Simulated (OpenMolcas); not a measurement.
**Tc⁵⁺ with 5 ligands (hydroxide): CASSCF and CASPT2 levels and susceptibility**

Aim: the ligand-field states of Tc⁵⁺ in this surrounding, its lowest levels with spin-orbit coupling and its magnetic susceptibility.

Method: state-averaged CASSCF and CASPT2, spin-orbit coupling by RASSI with atomic mean-field integrals. Code: OpenMolcas 26.06.

### 1 The atom as given

* Species: Tc⁵⁺ (technetium, Z = 43, 38 electrons)
* Basis: ANO-RCC-VDZP [6s5p3d1f], 138 functions with the ligands
* Scalar Hamiltonian: DKH2, point nucleus
* Inactive shells: 1s 2s 2p 3s 3p 3d 4s 4p of the metal, and all ligand shells
* Active space: 2 electrons in 5 orbitals (4d)
* Some configurations of this space: 4d2
* Orbitals: optimised for each spin and parity, averaged over all roots

Outer shells as boxes (Hund's rule):

4d2
```
4d [↑ ][↑ ][  ][  ][  ]
```

Tc⁵⁺ is taken with 5 ligands (hydroxide) in trigonal bipyramid coordination (C1) at 1.86 Å, the axial distance 1.730 Å. Ligand basis ANO-RCC-VDZP. The distances are assumed, not relaxed.

```xyz
11

Tc    0.0000    0.0000    0.0000
O     1.8600    0.0000    0.0000
H     2.2699    0.8791    0.0000
O    -0.9300    1.6108    0.0000
H    -1.8963    1.5263    0.0000
O    -0.9300   -1.6108    0.0000
H    -0.3736   -2.4054    0.0000
O     0.0000    0.0000    1.7298
H     0.8791    0.0000    2.1397
O     0.0000    0.0000   -1.7298
H    -0.8791    0.0000   -2.1397
```

The work runs as a chain of OpenMolcas steps in one folder; each step below is one input file. Labels, J, g values, rates, χT and fits are worked out afterwards by a script from the matrices that RASSI stores.

### 2 Basis and integrals

The input, a.inp:

```
&GATEWAY
Coord
11

Tc 0.0 0.0 0.0
O 1.860000 0.000000 0.000000
H 2.269940 0.879119 0.000000
O -0.930000 1.610807 0.000000
H -1.896309 1.526266 0.000000
O -0.930000 -1.610807 0.000000
H -0.373631 -2.405385 0.000000
O 0.000000 0.000000 1.729800
H 0.879119 0.000000 2.139740
O 0.000000 0.000000 -1.729800
H -0.879119 0.000000 -2.139740
Basis=Tc.ANO-RCC-VDZP,H.ANO-RCC-VDZP,O.ANO-RCC-VDZP
Group=NoSym
NoMove
AngMom=0.0 0.0 0.0
AMFI
RICD
&SEWARD
```

Run with:

```sh
> OMP_NUM_THREADS=1 MOLCAS_MEM=2457 MOLCAS_PROJECT=a pymolcas a.inp > a.log
```

Log:

```text
Basis set label: TC.ANO-RCC...6S5P3D1F.

      Electronic valence basis set:
      ------------------
      Associated Effective Charge  43.000000 au
      Associated Actual Charge     43.000000 au
      Nuclear Model: Point charge

      Shell  nPrim  nBasis  Cartesian Spherical Contaminant
         s      21       6        X
         p      18       5        X
         d      13       3                 X
         f       6       1                 X
                  Relativistic Douglas-Kroll-Hess integrals:
                    - DKH order of Hamiltonian: 2
                    - DKH order of Properties : 0
                  Atomic mean-field integrals
```

### 3 CASSCF: triplets, 10 roots

The input, a.inp:

```
&RASSCF
FileOrb=start.orb
Symmetry=1
Spin=3
nActEl=2 0 0
Inactive=43
Ras2=5
CIRoot=10 10 1
SDav=10
CIMx=300
Iter=150 100
PrWF=0.3
OrbListing=Nothing
MaxOrb=0
LevShft=1.0
>>> COPY $Project.JobIph JOB001
```

start.orb holds start orbitals that the driver prepared beforehand, or those of the step before.

Log (excerpt; [...] marks lines left out):

```text
[...]
      Number of active orbitals                  5
[...]
      Spin quantum number                      1.0
[...]
      Active orbitals                            5
[...]
      Number of CSFs                            10
      Number of root(s) required                10
[...]
      Convergence after 24 iterations
[...]
      Natural orbitals and occupation numbers for root  1
      sym 1:   0.022353   0.977647  -0.000000   0.977647   0.022353
      Natural orbitals and occupation numbers for root  2
      sym 1:   0.037896   0.037896  -0.000000   0.962104   0.962104
      Natural orbitals and occupation numbers for root  3
      sym 1:   0.980559   0.019441  -0.000000   0.980559   0.019441
::    RASSCF root number  1 Total energy:  -4659.96521682
::    RASSCF root number  2 Total energy:  -4659.95284958
::    RASSCF root number  3 Total energy:  -4659.95228164
[...]
::    RASSCF root number  7 Total energy:  -4659.75010749
::    RASSCF root number  8 Total energy:  -4659.72347362
::    RASSCF root number  9 Total energy:  -4659.72031313
::    RASSCF root number 10 Total energy:  -4659.71021046
```

### 4 CASSCF: singlets, 15 roots

The input, a.inp:

```
&RASSCF
FileOrb=start.orb
Symmetry=1
Spin=1
nActEl=2 0 0
Inactive=43
Ras2=5
CIRoot=15 15 1
SDav=15
CIMx=300
Iter=150 100
PrWF=0.3
OrbListing=Nothing
MaxOrb=0
LevShft=1.0
>>> COPY $Project.JobIph JOB002
```

Log (excerpt; [...] marks lines left out):

```text
[...]
      Number of active orbitals                  5
[...]
      Spin quantum number                      0.0
[...]
      Active orbitals                            5
[...]
      Number of CSFs                            15
      Number of root(s) required                15
[...]
      Convergence after 16 iterations
[...]
      Natural orbitals and occupation numbers for root  1
      sym 1:   1.877383   0.066437   0.000040   0.021833   0.034308
      Natural orbitals and occupation numbers for root  2
      sym 1:   0.998762   0.000734   0.000009   0.000945   0.999550
      Natural orbitals and occupation numbers for root  3
      sym 1:   0.970341   0.985486   0.000000   0.023710   0.020463
::    RASSCF root number  1 Total energy:  -4659.94649416
::    RASSCF root number  2 Total energy:  -4659.92311000
::    RASSCF root number  3 Total energy:  -4659.91599582
[...]
::    RASSCF root number 12 Total energy:  -4659.69259369
::    RASSCF root number 13 Total energy:  -4659.67419917
::    RASSCF root number 14 Total energy:  -4659.66942440
::    RASSCF root number 15 Total energy:  -4659.48189848
```

### 5 State interaction with spin-orbit coupling

The input, a.inp:

```
&RASSI
NrOfJobIphs=2 10 15
1 2 3 4 5 6 7 8 9 10
1 2 3 4 5 6 7 8 9 10 11 12 13 14 15
IphNames
JOB001
JOB002
EJob
SpinOrbit
DIPRint=1.0
SOCoupling=1000.0
Subsets=2
Property=9
'ANGMOM' 1 'ANGMOM' 2 'ANGMOM' 3 'MLTPL  1' 1 'MLTPL  1' 2 'MLTPL  1' 3
'AMFI' 1 'AMFI' 2 'AMFI' 3
SOProperty=3
'ANGMOM' 1 'ANGMOM' 2 'ANGMOM' 3
```

Run with:

```sh
> OMP_NUM_THREADS=1 MOLCAS_MEM=2457 MOLCAS_PROJECT=a pymolcas a.inp > a.log
```

Log (excerpt; [...] marks lines left out):

```text
SPIN-FREE ENERGIES:
  (Shifted by EMIN (a.u.) =      -4659.9652168236)
 SF State       Relative EMIN(au)   Rel lowest level(eV)    D:o, cm**(-1)
     1             0.0000000000        0.0000000000              0.0000
     2             0.0123672406        0.3365297597           2714.2956
     3             0.0129351815        0.3519842206           2838.9442
    11             0.0187226655        0.5094696825           4109.1501
    12             0.0421068193        1.1457849234           9241.3786
     4             0.0473811495        1.2893067599          10398.9603
    13             0.0492209987        1.3393716075          10802.7605
    14             0.0499436666        1.3590364026          10961.3678
     5             0.0519267757        1.4129995506          11396.6100
    15             0.0804737803        2.1898031194          17661.9533
[...]
Eigenvalues of complex Hamiltonian:
   -----------------------------------
  (Shifted by EMIN (a.u.) =      -4659.9652168236)
 SO State       Relative EMIN(au)   Rel lowest level(eV)    D:o, cm**(-1)
     1            -0.0012245275        0.0000000000              0.0000
     2            -0.0006350344        0.0160409257            129.3788
     3            -0.0006142223        0.0166072514            133.9465
     4             0.0084524149        0.2633230171           2123.8434
     5             0.0089553960        0.2770098322           2234.2350
     6             0.0124336217        0.3716571738           2997.6173
     7             0.0130083007        0.3872949877           3123.7447
     8             0.0156732402        0.4598116847           3708.6313
     9             0.0156899093        0.4602652726           3712.2898
    10             0.0200493235        0.5788909768           4669.0706
    11             0.0415538643        1.1640593434           9388.7718
[...]
```

These steps took 46 s in all on 1 thread of Arm Neoverse V2, shared host.

Spin-free states:

```
  state  degeneracy  E (cm-1)
triplet           1         0
triplet           1      2714
triplet           1      2839
singlet           1      4109
singlet           1      9241
triplet           1     10399
singlet           1     10803
singlet           1     10961
triplet           1     11397
singlet           1     17662
singlet           1     19404
singlet           1     19897
triplet           1     20116
singlet           1     24870
singlet           1     25011
singlet           1     33694
triplet           1     47211
singlet           1     51364
triplet           1     53057
triplet           1     53750
triplet           1     55967
singlet           1     59834
singlet           1     63871
singlet           1     64919
```

With spin-orbit coupling:

```tsv
E (cm-1)	Degeneracy	2S+1
0.0	1	3
129.4	1	3
133.9	1	3
2124	1	3
2234	1	3
2998	1	3
3124	1	3
3709	1	3
3712	1	3
4669	1	1
9389	1	1
10243	1	3
10517	1	3
10658	1	3
10762	1	1
11627	1	1
11818	1	3
11827	1	3
11968	1	3
17901	1	1
19478	1	1
19921	1	1
20504	1	3
20586	1	3
```

The table of states holds 24 of 25 computed; the rest, higher up, is left out.

Powder χT (cm³ K/mol): 0.01 at 2 K, 0.04 at 5 K, 0.07 at 10 K, 0.15 at 20 K, 0.37 at 50 K, 0.60 at 100 K, 0.69 at 150 K, 0.74 at 200 K, 0.76 at 250 K, 0.78 at 300 K.

The orbitals of the open shell are 51 to 81 % metal; the Mulliken charge of the metal is +2.29 e.

### 6 CASPT2: IPEA 0.25, imaginary shift 0.1 (closed shells correlated: 4s 4p of the metal, with ligand shells; the Frozen line counts the rest)

The input, a.inp:

```
>>> COPY JOB001 $Project.JobIph
&CASPT2
Multistate=10 1 2 3 4 5 6 7 8 9 10
NoMult
Frozen=19
IPEA=0.25
Imaginary=0.1
MaxIter=60
WThr=0.0 0.3 0.05
PrWF=0.5
NoMix
>>> COPY JOB002 $Project.JobIph
&CASPT2
Multistate=15 1 2 3 4 5 6 7 8 9 10 11 12 13 14 15
NoMult
Frozen=19
IPEA=0.25
Imaginary=0.1
MaxIter=60
WThr=0.0 0.3 0.05
PrWF=0.5
NoMix
```

Run with:

```sh
> OMP_NUM_THREADS=1 MOLCAS_MEM=2457 MOLCAS_PROJECT=a pymolcas a.inp > a.log
```

Log (excerpt; [...] marks lines left out):

```text
[...]
      Active orbitals                            5
[...]
      E2 (Variational):          -1.5263794929
      Total energy:           -4661.4915963165
[...]
::    CASPT2 Root  1     Total energy:  -4661.49159632
::    CASPT2 Root  2     Total energy:  -4661.48578827
[...]
::    CASPT2 Root 12     Total energy:  -4661.25693718
::    CASPT2 Root 13     Total energy:  -4661.25300934
::    CASPT2 Root 14     Total energy:  -4661.24917843
::    CASPT2 Root 15     Total energy:  -4661.07238114
```

This run: 2.8 min of run time, 1 thread of Arm Neoverse V2, shared host.

SS-CASPT2: lowest energy less the reference's lowest, -1.5264 hartree; reference weights 0.656 to 0.683.

States without spin-orbit coupling:

```
  state  degeneracy  E (cm-1)
triplet           1         0
singlet           1       639
triplet           1       979
triplet           1      1275
singlet           1      5959
singlet           1      6388
singlet           1      6427
triplet           1     10811
triplet           1     12271
singlet           1     15520
singlet           1     16982
singlet           1     17223
triplet           1     17387
singlet           1     19033
singlet           1     19271
singlet           1     24286
triplet           1     40131
singlet           1     41082
triplet           1     48448
triplet           1     49094
triplet           1     50643
singlet           1     51502
singlet           1     52364
singlet           1     53205
```

With spin-orbit coupling:

```
E (cm-1)  Degeneracy  2S+1
       0           1     3
     210           1     3
     240           1     3
     310           1     3
     780           1     3
    1580           1     3
    1820           1     3
    2000           1     3
    2290           1     3
    2310           1     3
    6410           1     1
    6880           1     1
    6900           1     1
   11130           1     3
   11220           1     3
   11340           1     3
   12720           1     3
   12820           1     3
   12860           1     3
   15980           1     1
   17180           1     1
   17450           1     1
   18020           1     3
   18140           1     3
```

Powder χT (cm³ K/mol): 0.01 at 2 K, 0.01 at 5 K, 0.03 at 10 K, 0.06 at 20 K, 0.15 at 50 K, 0.29 at 100 K, 0.39 at 150 K, 0.45 at 200 K, 0.49 at 250 K, 0.51 at 300 K.

### 7 CASPT2: IPEA 0.25, sigma2 regulariser 0.3 (closed shells correlated: 4s 4p of the metal, with ligand shells; the Frozen line counts the rest)

Changes to a.inp since step 6:

```diff
@@ -6,3 +6,3 @@
 IPEA=0.25
-Imaginary=0.1
+Sig2=0.3
 MaxIter=60
@@ -17,3 +17,3 @@
 IPEA=0.25
-Imaginary=0.1
+Sig2=0.3
 MaxIter=60
```

Log:

```text
Orbital specifications:
      -----------------------

      Symmetry species                           1
                                                 a
      Frozen orbitals                           19
      Inactive orbitals                         24
      Active orbitals                            5
      Secondary orbitals                        90
      Deleted orbitals                           0
      Number of basis functions                138
Type of calculation                        SS-CASPT2
      Fock operator                              state-specific
      IPEA shift                                 0.25
      Real shift                                 0.00
      Imaginary shift                            0.00
      Sigma^2 regularizer                        0.30
      The input orbitals will be transformed to quasi-canonical
Reference energy:       -4659.9652168236
      E2 (Non-variational):      -1.5263478222
      Shift correction:          -0.0000350271
      E2 (Variational):          -1.5263828493
      Total energy:           -4661.4915996728
      Residual norm:              0.0000009841
      Reference weight:           0.68162
      Contributions to the CASPT2 correlation energy
      Active & Virtual Only:         -0.0037140112
      One Inactive Excited:          -0.1441741362
      Two Inactive Excited:          -1.3784596747
Reference energy:       -4659.9528495830
      E2 (Non-variational):      -1.5329284735
      Shift correction:          -0.0000131426
      E2 (Variational):          -1.5329416162
      Total energy:           -4661.4857911992
      Residual norm:              0.0000004311
      Reference weight:           0.67895
      Contributions to the CASPT2 correlation energy
      Active & Virtual Only:         -0.0035692087
      One Inactive Excited:          -0.1445578625
      Two Inactive Excited:          -1.3848014023
::    CASPT2 Root  1     Total energy:  -4661.49159967
::    CASPT2 Root  2     Total energy:  -4661.48579120
::    CASPT2 Root  3     Total energy:  -4661.48713721
::    CASPT2 Root  4     Total energy:  -4661.44233492
::    CASPT2 Root  5     Total energy:  -4661.43569128
::    CASPT2 Root  6     Total energy:  -4661.41237958
::    CASPT2 Root  7     Total energy:  -4661.30833947
::    CASPT2 Root  8     Total energy:  -4661.27085464
::    CASPT2 Root  9     Total energy:  -4661.26791277
::    CASPT2 Root 10     Total energy:  -4661.26040969
Orbital specifications:
      -----------------------

      Symmetry species                           1
                                                 a
      Frozen orbitals                           19
      Inactive orbitals                         24
      Active orbitals                            5
      Secondary orbitals                        90
      Deleted orbitals                           0
      Number of basis functions                138
Type of calculation                        SS-CASPT2
      Fock operator                              state-specific
      IPEA shift                                 0.25
      Real shift                                 0.00
      Imaginary shift                            0.00
      Sigma^2 regularizer                        0.30
      The input orbitals will be transformed to quasi-canonical
Reference energy:       -4659.9464941581
      E2 (Non-variational):      -1.5421928809
      Shift correction:          -0.0000052113
      E2 (Variational):          -1.5421980923
      Total energy:           -4661.4886922503
      Residual norm:              0.0000001095
      Reference weight:           0.67900
      Contributions to the CASPT2 correlation energy
      Active & Virtual Only:         -0.0069013178
      One Inactive Excited:          -0.1405695296
      Two Inactive Excited:          -1.3947220335
Reference energy:       -4659.9231100043
      E2 (Non-variational):      -1.5392769720
      Shift correction:          -0.0000994375
      E2 (Variational):          -1.5393764095
      Total energy:           -4661.4624864138
      Residual norm:              0.0000008962
      Reference weight:           0.67818
      Contributions to the CASPT2 correlation energy
      Active & Virtual Only:         -0.0059653149
      One Inactive Excited:          -0.1474345199
      Two Inactive Excited:          -1.3858771371
::    CASPT2 Root  1     Total energy:  -4661.48869225
::    CASPT2 Root  2     Total energy:  -4661.46248641
::    CASPT2 Root  3     Total energy:  -4661.46231821
::    CASPT2 Root  4     Total energy:  -4661.46444669
::    CASPT2 Root  5     Total energy:  -4661.42088191
::    CASPT2 Root  6     Total energy:  -4661.41422361
::    CASPT2 Root  7     Total energy:  -4661.41312513
::    CASPT2 Root  8     Total energy:  -4661.40487570
::    CASPT2 Root  9     Total energy:  -4661.40379167
::    CASPT2 Root 10     Total energy:  -4661.38093610
::    CASPT2 Root 11     Total energy:  -4661.30392132
::    CASPT2 Root 12     Total energy:  -4661.25636129
::    CASPT2 Root 13     Total energy:  -4661.25290007
::    CASPT2 Root 14     Total energy:  -4661.24901684
::    CASPT2 Root 15     Total energy:  -4661.07238058
```

This run took 2.7 min in all on 1 thread of Arm Neoverse V2, shared host.

SS-CASPT2: lowest energy less the reference's lowest, -1.5264 hartree; reference weights 0.655 to 0.682.

States without spin-orbit coupling:

```
  state  degeneracy  E (cm-1)
triplet           1         0
singlet           1       638
triplet           1       979
triplet           1      1275
singlet           1      5959
singlet           1      6390
singlet           1      6427
triplet           1     10812
triplet           1     12270
singlet           1     15521
singlet           1     16982
singlet           1     17223
triplet           1     17387
singlet           1     19034
singlet           1     19272
singlet           1     24288
triplet           1     40221
singlet           1     41191
triplet           1     48448
triplet           1     49094
triplet           1     50740
singlet           1     51629
singlet           1     52389
singlet           1     53241
```

With spin-orbit coupling:

| E (cm-1) | Degeneracy | 2S+1 |
| --- | --- | --- |
| 0 | 1 | 3 |
| 210 | 1 | 3 |
| 240 | 1 | 3 |
| 310 | 1 | 3 |
| 780 | 1 | 3 |
| 1580 | 1 | 3 |
| 1820 | 1 | 3 |
| 2000 | 1 | 3 |
| 2290 | 1 | 3 |
| 2310 | 1 | 3 |
| 6410 | 1 | 1 |
| 6880 | 1 | 1 |
| 6900 | 1 | 1 |
| 11130 | 1 | 3 |
| 11220 | 1 | 3 |
| 11340 | 1 | 3 |
| 12720 | 1 | 3 |
| 12820 | 1 | 3 |
| 12860 | 1 | 3 |
| 15980 | 1 | 1 |
| 17180 | 1 | 1 |
| 17440 | 1 | 1 |
| 18020 | 1 | 3 |
| 18140 | 1 | 3 |

Powder χT (cm³ K/mol): 0.01 at 2 K, 0.01 at 5 K, 0.03 at 10 K, 0.06 at 20 K, 0.15 at 50 K, 0.29 at 100 K, 0.39 at 150 K, 0.45 at 200 K, 0.49 at 250 K, 0.51 at 300 K.

### 8 The methods side by side

A. CASSCF
B. SS-CASPT2, IPEA 0.25, imaginary shift 0.1 (closed shells correlated: 4s 4p of the metal, with ligand shells; the Frozen line counts the rest)
C. SS-CASPT2, IPEA 0.25, sigma2 regulariser 0.3 (closed shells correlated: 4s 4p of the metal, with ligand shells; the Frozen line counts the rest)

```
method  ground state  first state of that spin (cm-1)  first gap with spin-orbit (cm-1)  χT at 300 K
     A       triplet                     triplet 2714                             129.4         0.78
     B       triplet                    triplet 979.3                             208.4         0.51
     C       triplet                    triplet 979.4                             208.4         0.51
```

### 9 Outcome

| quantity | value |
| --- | --- |
| method | SS-CASPT2, IPEA 0.25, imaginary shift 0.1 (closed shells correlated: 4s 4p of the metal, with ligand shells; the Frozen line counts the rest) |
| spin-free ground state | triplet, 1-fold in its orbital part |
| first state of the same spin within the active space | triplet at 979 cm⁻¹ |
| lowest level | 1-fold |
| next level | 208.4 cm⁻¹ |
| χT at 300 K | 0.51 cm³ K/mol |
| effective moment at 300 K | 2.02 μB |

Cost by method:

```
                                                 method  time of its own steps  time with the reference
                                              A. CASSCF                   46 s                     46 s
   B. SS-CASPT2, IPEA 0.25, imaginary shift 0.1, +4s 4p                2.8 min                  3.6 min
C. SS-CASPT2, IPEA 0.25, sigma2 regulariser 0.3, +4s 4p                2.7 min                  3.5 min
```

Times are of one thread on a shared host.

The spin-free ground state (triplet) is 1-fold and keeps the highest spin of the shell. χT at 300 K is 0.51, against 1.00 cm³ K/mol for the spin alone, so spin-orbit coupling lowers it. The bonds are covalent and no ligand orbital is active, so the numbers are rough.
